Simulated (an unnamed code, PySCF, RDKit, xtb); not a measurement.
# GaSiH7O4: ranking a sample of isomers, part 3 of 4

Which of a sample of isomers of GaSiH7O4 is the most stable in the gas at 298.15 K, and what are its properties? The sample is small against all isomers, and the most stable one of this formula need not be in it.

xtb, the unnamed code and PySCF; isolated molecules. The steps go on from the part before.

## 7. The relaxed candidates

```
label     spin  r2SCAN-D4/def2-SVP (kcal/mol)  PBE0-D4/def2-SVP, relaxed (kcal/mol)     time                                            note
c565a  singlet                            0.0                                   0.0     65 s                                                
c896a  singlet                            1.6                                   4.4     51 s                                                
c148c  singlet                           10.0                                   7.2     77 s                                                
c148a  singlet                           10.2                                   7.2     69 s                           same minimum as c148c
c080b  singlet                           38.2                                  34.3  2.1 min  rearranged to [OH][Ga]1([OH])[OH][SiH3][OH]1 ‡
```

‡ marks the bonded skeleton alone, with all bonds drawn single: no Lewis structure was assigned that passes a check against the bond lengths.

c565a: Bond lengths: Ga1–O2 2.084 Å, Ga1–O3 1.858 Å, O3–Si6 1.608 Å, O4–Si6 1.659 Å, O5–Si6 1.704 Å, O2–H7 0.965 Å, Ga1–H8 1.569 Å, Ga1–H9 1.566 Å, Si6–H10 1.483 Å, O4–H11 0.961 Å, O2–H12 1.002 Å, O5–H13 0.964 Å. Some angles: O2–Ga1–O3 93.4°, Ga1–O3–Si6 133.5°, O3–Si6–O4 116.8°, O3–Si6–O5 107.1°, O4–Si6–O5 101.0°, Ga1–O2–H7 111.9°, Ga1–O2–H12 105.7°, O2–Ga1–H8 100.5°, O2–Ga1–H9 102.9°, O3–Ga1–H8 111.5°.

c896a: Bond lengths: Ga1–O5 2.133 Å, O2–Si6 1.628 Å, O3–Si6 1.637 Å, O4–Si6 1.638 Å, O5–Si6 1.698 Å, O2–H7 0.975 Å, O3–H8 0.962 Å, O4–H9 0.962 Å, O5–H10 0.966 Å, Ga1–H11 1.600 Å, Ga1–H12 1.575 Å, Ga1–H13 1.573 Å. Some angles: Ga1–O5–Si6 124.5°, O2–Si6–O3 109.5°, O2–Si6–O4 119.1°, O2–Si6–O5 104.7°, O3–Si6–O4 107.8°, O3–Si6–O5 113.7°, O4–Si6–O5 102.0°, Ga1–O5–H10 113.8°, Si6–O5–H10 115.5°, O5–Ga1–H11 95.8°.

c148c: Bond lengths: Ga1–O2 1.857 Å, Ga1–O3 2.102 Å, O3–Si6 1.733 Å, O4–Si6 1.614 Å, O5–Si6 1.650 Å, O2–H7 0.962 Å, Ga1–H8 1.573 Å, Ga1–H9 1.561 Å, O3–H10 0.965 Å, Si6–H11 1.474 Å, O4–H12 1.011 Å, O5–H13 0.962 Å. Some angles: O2–Ga1–O3 94.0°, Ga1–O3–Si6 125.5°, O3–Si6–O4 105.5°, O3–Si6–O5 105.1°, O4–Si6–O5 115.9°, Ga1–O2–H7 115.0°, O2–Ga1–H8 113.8°, O2–Ga1–H9 110.9°, O3–Ga1–H8 99.1°, O3–Ga1–H9 101.7°.

c148a: Bond lengths: Ga1–O2 1.858 Å, Ga1–O3 2.102 Å, O3–Si6 1.733 Å, O4–Si6 1.614 Å, O5–Si6 1.651 Å, O2–H7 0.962 Å, Ga1–H8 1.561 Å, Ga1–H9 1.573 Å, O3–H10 0.965 Å, Si6–H11 1.474 Å, O4–H12 1.011 Å, O5–H13 0.962 Å. Some angles: O2–Ga1–O3 94.1°, Ga1–O3–Si6 125.4°, O3–Si6–O4 105.6°, O3–Si6–O5 104.9°, O4–Si6–O5 115.9°, Ga1–O2–H7 115.1°, O2–Ga1–H8 110.9°, O2–Ga1–H9 113.8°, O3–Ga1–H8 101.6°, O3–Ga1–H9 99.0°.

## 8. Are they minima? Harmonic frequencies

The lowest few in one piece go on as finalists. In this search the thermal terms come from GFN2-xTB at its own nearest minimum. The first, c080b:

Contents of start.xyz:

```xyz
13
c080b
Ga     0.235747     0.924386     0.903879
O      0.868643    -0.790169     0.498012
O     -0.914589     1.123726     2.251924
O      1.414270     2.216881     0.561202
O     -0.686880     0.430409    -0.776764
Si    -0.012671    -1.099629    -1.377588
H      1.820683    -0.934595     0.517603
H     -1.360058     0.310695     2.508223
H      1.350304     2.956244     1.173332
H     -1.284361     0.911271    -1.359043
H     -0.787924    -0.994956    -2.680267
H     -0.560449    -2.348196    -0.783760
H      1.392400    -1.128924    -1.878908
```

Started as:

```bash
$ xtb start.xyz --gfn 2 --ohess tight
```

Standard output, cut to the lines that bear on the results:

```text
[...]
         ::                     SUMMARY                     ::
         :::::::::::::::::::::::::::::::::::::::::::::::::::::
         :: total energy             -22.940063277987 Eh    ::
         :: gradient norm              0.000140438281 Eh/a0 ::
         :: HOMO-LUMO gap              5.503750547452 eV    ::
         ::.................................................::
         :: SCC energy               -23.061806127060 Eh    ::
         :: -> isotropic ES            0.146640096322 Eh    ::
         :: -> anisotropic ES         -0.007105262494 Eh    ::
         :: -> anisotropic XC         -0.003560459958 Eh    ::
         :: -> dispersion             -0.007702381567 Eh    ::
         :: repulsion energy           0.121742849072 Eh    ::
         :: add. restraining           0.000000000000 Eh    ::
         :: total charge              -0.000000000000 e     ::
         :::::::::::::::::::::::::::::::::::::::::::::::::::::
[...]
          | TOTAL ENERGY              -22.940063277988 Eh   |
          | TOTAL ENTHALPY            -22.852695514377 Eh   |
          | TOTAL FREE ENERGY         -22.904557935153 Eh   |
          | GRADIENT NORM               0.000140461648 Eh/α |
[...]
```

## 9. Thermal terms of the finalists

As xtb prints them, at 298.15 K, with its own treatment of low modes:

```
label                            SMILES     spin  lowest mode (cm⁻¹)  zero-point (kcal/mol)  G − E (kcal/mol)
c565a         O[SiH](O)[O][GaH2-][OH2+]  singlet                  53                   46.8              23.8
c896a           O[Si](O)(O)[OH+][GaH3-]  singlet                  39                   46.4              24.0
c148c         [OH][GaH2-][OH+][SiH](O)O  singlet                  41                   46.6              23.9
c080b  [OH][Ga]1([OH])[OH][SiH3][OH]1 ‡  singlet                  35                   46.3              22.3
```

‡ marks the bonded skeleton alone, with all bonds drawn single: no Lewis structure was assigned that passes a check against the bond lengths.

## 10. Last filter: a higher level

Single points at CCSD(T)/def2-SVP + MP2/def2-TZVPP - MP2/def2-SVP on the refined geometries decide the order.

c565a, CCSD(T)/def2-SVP:

Contents of input.yaml:

```yaml
crystal:
  periodic: [false, false, false]
  atoms:
    - symbol: Ga
      position_ang: [-0.092705, -1.423149, -1.324787]
    - symbol: O
      position_ang: [1.337548, -0.873846, 0.088577]
    - symbol: O
      position_ang: [-1.500848, -1.266882, -0.122259]
    - symbol: O
      position_ang: [-2.461352, 1.227076, 0.649755]
    - symbol: O
      position_ang: [-0.332407, 0.228036, 1.748490]
    - symbol: Si
      position_ang: [-1.824493, -0.244698, 1.075489]
    - symbol: H
      position_ang: [1.731087, -1.642327, 0.519157]
    - symbol: H
      position_ang: [0.298932, -2.924294, -1.559695]
    - symbol: H
      position_ang: [-0.037405, -0.244185, -2.354474]
    - symbol: H
      position_ang: [-2.655517, -0.893263, 2.118621]
    - symbol: H
      position_ang: [-3.259221, 1.227146, 0.113816]
    - symbol: H
      position_ang: [0.837676, -0.380118, 0.803032]
    - symbol: H
      position_ang: [-0.302661, 1.149397, 2.031660]
basis:
  gaussian: {orbitals: def2-SVP}
correlation: {method: ccsd_t, frozen_orbitals: {O: 1, Ga: 9, Si: 5, H: 0}}
```

Started as:

```bash
$ dft run input.yaml --threads 2 --pin off --max-ram 6090MiB --events-out events.jsonl --progress --plain --runs-dir runs
```

Standard output, cut to the lines that bear on the results:

```text
Warning: RAYON_NUM_THREADS=2 ignored (pool sized by the plan → 2); use --threads N
Functional definition: HF
  name "HF"
[...]
1362 factors; integrals over basis functions are off by at most 1.2e-3 eV
[...]
mean field -68445.62809091 eV, -2515.3304382278 hartree, gradient 9.7e-7 eV, S^2 0.000000; 0 other end points of the search recorded, 0 dependent functions left out
18 core orbitals not correlated: weight in the atoms' cores, before any rotation towards them, 1.000 or more for the frozen orbitals, at most 0.000 for the correlated occupied ones
reference -68445.62809091 eV, -2515.3304382278 hartree; 24, 24 occupied and 99, 99 virtual orbitals, 1362 factors
second order -29.33688932 eV of doubles, -0.00000000 eV of singles
cycle   1  -29.12548666 eV  change    2.1e-1 eV  update   1.3e-1
[...]
cycle   9  -30.06772563 eV  change    1.9e-6 eV  update   1.4e-5
perturbative correction -0.69986428 eV, -0.0257195380 hartree
Total energy: -68476.39568082 eV, -2516.4611263020 hartree
```

Wall time 16 s (2 threads of Intel Xeon 6975P-C (Granite Rapids), shared host); peak memory 1.1 GiB.

## 11. c565a at MP2/def2-TZVPP

Edit input.yaml of step 10 so:

```diff
@@ -1 +1,3 @@
+basis:
+  gaussian: {orbitals: def2-TZVPP}
 crystal:
@@ -29,4 +31,2 @@
       position_ang: [-0.302661, 1.149397, 2.031660]
-basis:
-  gaussian: {orbitals: def2-SVP}
-correlation: {method: ccsd_t, frozen_orbitals: {O: 1, Ga: 9, Si: 5, H: 0}}
+correlation: {method: mp2, frozen_orbitals: {O: 1, Ga: 9, Si: 5, H: 0}}
```

Started as:

```bash
$ dft run input.yaml --threads 2 --pin off --max-ram 6090MiB --events-out events.jsonl --progress --plain --runs-dir runs
```

Standard output, cut to the lines that bear on the results:

```text
Warning: RAYON_NUM_THREADS=2 ignored (pool sized by the plan → 2); use --threads N
[... 2 set-up lines as earlier in the session ...]
[...]
1915 factors; integrals over basis functions are off by at most 8.5e-4 eV
[...]
mean field -68465.98389043 eV, -2516.0785000626 hartree, gradient 2.5e-6 eV, S^2 0.000000; 0 other end points of the search recorded, 0 dependent functions left out
18 core orbitals not correlated: weight in the atoms' cores, before any rotation towards them, 1.000 or more for the frozen orbitals, at most 0.000 for the correlated occupied ones
reference -68465.98389043 eV, -2516.0785000626 hartree; 24, 24 occupied and 270, 270 virtual orbitals, 1915 factors
second order -36.42348601 eV of doubles, -0.00000000 eV of singles
Total energy: -68502.40737644 eV, -2517.4170384848 hartree
```

Wall time 8.4 s (2 threads of Intel Xeon 6975P-C (Granite Rapids), shared host); peak memory 1 GiB.

## 12. c080b at CCSD(T)/def2-SVP

Contents of input.yaml:

```yaml
crystal:
  periodic: [false, false, false]
  atoms:
    - symbol: Ga
      position_ang: [0.235747, 0.924386, 0.903879]
    - symbol: O
      position_ang: [0.868643, -0.790169, 0.498012]
    - symbol: O
      position_ang: [-0.914589, 1.123726, 2.251924]
    - symbol: O
      position_ang: [1.414270, 2.216881, 0.561202]
    - symbol: O
      position_ang: [-0.686880, 0.430409, -0.776764]
    - symbol: Si
      position_ang: [-0.012671, -1.099629, -1.377588]
    - symbol: H
      position_ang: [1.820683, -0.934595, 0.517603]
    - symbol: H
      position_ang: [-1.360058, 0.310695, 2.508223]
    - symbol: H
      position_ang: [1.350304, 2.956244, 1.173332]
    - symbol: H
      position_ang: [-1.284361, 0.911271, -1.359043]
    - symbol: H
      position_ang: [-0.787924, -0.994956, -2.680267]
    - symbol: H
      position_ang: [-0.560449, -2.348196, -0.783760]
    - symbol: H
      position_ang: [1.392400, -1.128924, -1.878908]
basis:
  gaussian:
    orbitals: def2-SVP
correlation:
  method: ccsd_t
  frozen_orbitals: {O: 1, Ga: 9, Si: 5, H: 0}
```

Started as:

```bash
$ dft run input.yaml --threads 2 --pin off --max-ram 6090MiB --events-out events.jsonl --progress --plain --runs-dir runs
```

Standard output, cut to the lines that bear on the results:

```text
Warning: RAYON_NUM_THREADS=2 ignored (pool sized by the plan → 2); use --threads N
[... 2 set-up lines as earlier in the session ...]
[...]
1360 factors; integrals over basis functions are off by at most 1.1e-3 eV
[...]
mean field -68444.07904691 eV, -2515.2735119107 hartree, gradient 1.1e-6 eV, S^2 0.000000; 0 other end points of the search recorded, 0 dependent functions left out
18 core orbitals not correlated: weight in the atoms' cores, before any rotation towards them, 1.000 or more for the frozen orbitals, at most 0.000 for the correlated occupied ones
reference -68444.07904691 eV, -2515.2735119107 hartree; 24, 24 occupied and 99, 99 virtual orbitals, 1360 factors
second order -29.53562608 eV of doubles, -0.00000000 eV of singles
cycle   1  -29.30099879 eV  change    2.3e-1 eV  update   1.3e-1
[...]
cycle   9  -30.26328137 eV  change   -5.0e-6 eV  update   2.4e-5
perturbative correction -0.71481336 eV, -0.0262689065 hartree
Total energy: -68475.05714164 eV, -2516.4119358943 hartree
```

Run time: 16 s. Hardware: 2 threads of Intel Xeon 6975P-C (Granite Rapids), shared host; peak memory 1.1 GiB.

## 13. Putting it together

Energies in kcal/mol from c565a; G adds the thermal terms to the CCSD(T)/def2-SVP + MP2/def2-TZVPP - MP2/def2-SVP energy.

```
label                            SMILES     spin  PBE0-D4/def2-SVP  HF/def2-SVP  MP2/def2-SVP  CCSD(T)/def2-SVP + MP2/def2-TZVPP - MP2/def2-SVP     G  share at equilibrium     T1
c565a         O[SiH](O)[O][GaH2-][OH2+]  singlet               0.0          0.0           0.0                                               0.0   0.0                89.7 %  0.012
c896a           O[Si](O)(O)[OH+][GaH3-]  singlet               4.4          3.4           6.9                                               1.1   1.3                10.3 %  0.011
c148c         [OH][GaH2-][OH+][SiH](O)O  singlet               7.2          9.0           8.0                                               7.3   7.3               < 0.1 %  0.012
c080b  [OH][Ga]1([OH])[OH][SiH3][OH]1 ‡  singlet              34.3         35.7          31.1                                              37.2  35.6               < 0.1 %  0.013
```

‡ marks the bonded skeleton alone, with all bonds drawn single: no Lewis structure was assigned that passes a check against the bond lengths.

Lowest found: c565a, `O[SiH](O)[O][GaH2-][OH2+]`, a singlet. Bond lengths: Ga1–O2 2.084 Å, Ga1–O3 1.858 Å, O3–Si6 1.608 Å, O4–Si6 1.659 Å, O5–Si6 1.704 Å, O2–H7 0.965 Å, Ga1–H8 1.569 Å, Ga1–H9 1.566 Å, Si6–H10 1.483 Å, O4–H11 0.961 Å, O2–H12 1.002 Å, O5–H13 0.964 Å. Some angles: O2–Ga1–O3 93.4°, Ga1–O3–Si6 133.5°, O3–Si6–O4 116.8°, O3–Si6–O5 107.1°, O4–Si6–O5 101.0°, Ga1–O2–H7 111.9°, Ga1–O2–H12 105.7°, O2–Ga1–H8 100.5°, O2–Ga1–H9 102.9°, O3–Ga1–H8 111.5°.

```xyz
13

Ga   -0.0927   -1.4231   -1.3248
O     1.3375   -0.8738    0.0886
O    -1.5008   -1.2669   -0.1223
O    -2.4614    1.2271    0.6498
O    -0.3324    0.2280    1.7485
Si   -1.8245   -0.2447    1.0755
H     1.7311   -1.6423    0.5192
H     0.2989   -2.9243   -1.5597
H    -0.0374   -0.2442   -2.3545
H    -2.6555   -0.8933    2.1186
H    -3.2592    1.2271    0.1138
H     0.8377   -0.3801    0.8030
H    -0.3027    1.1494    2.0317
```

(Continued in part 4 of 4.)
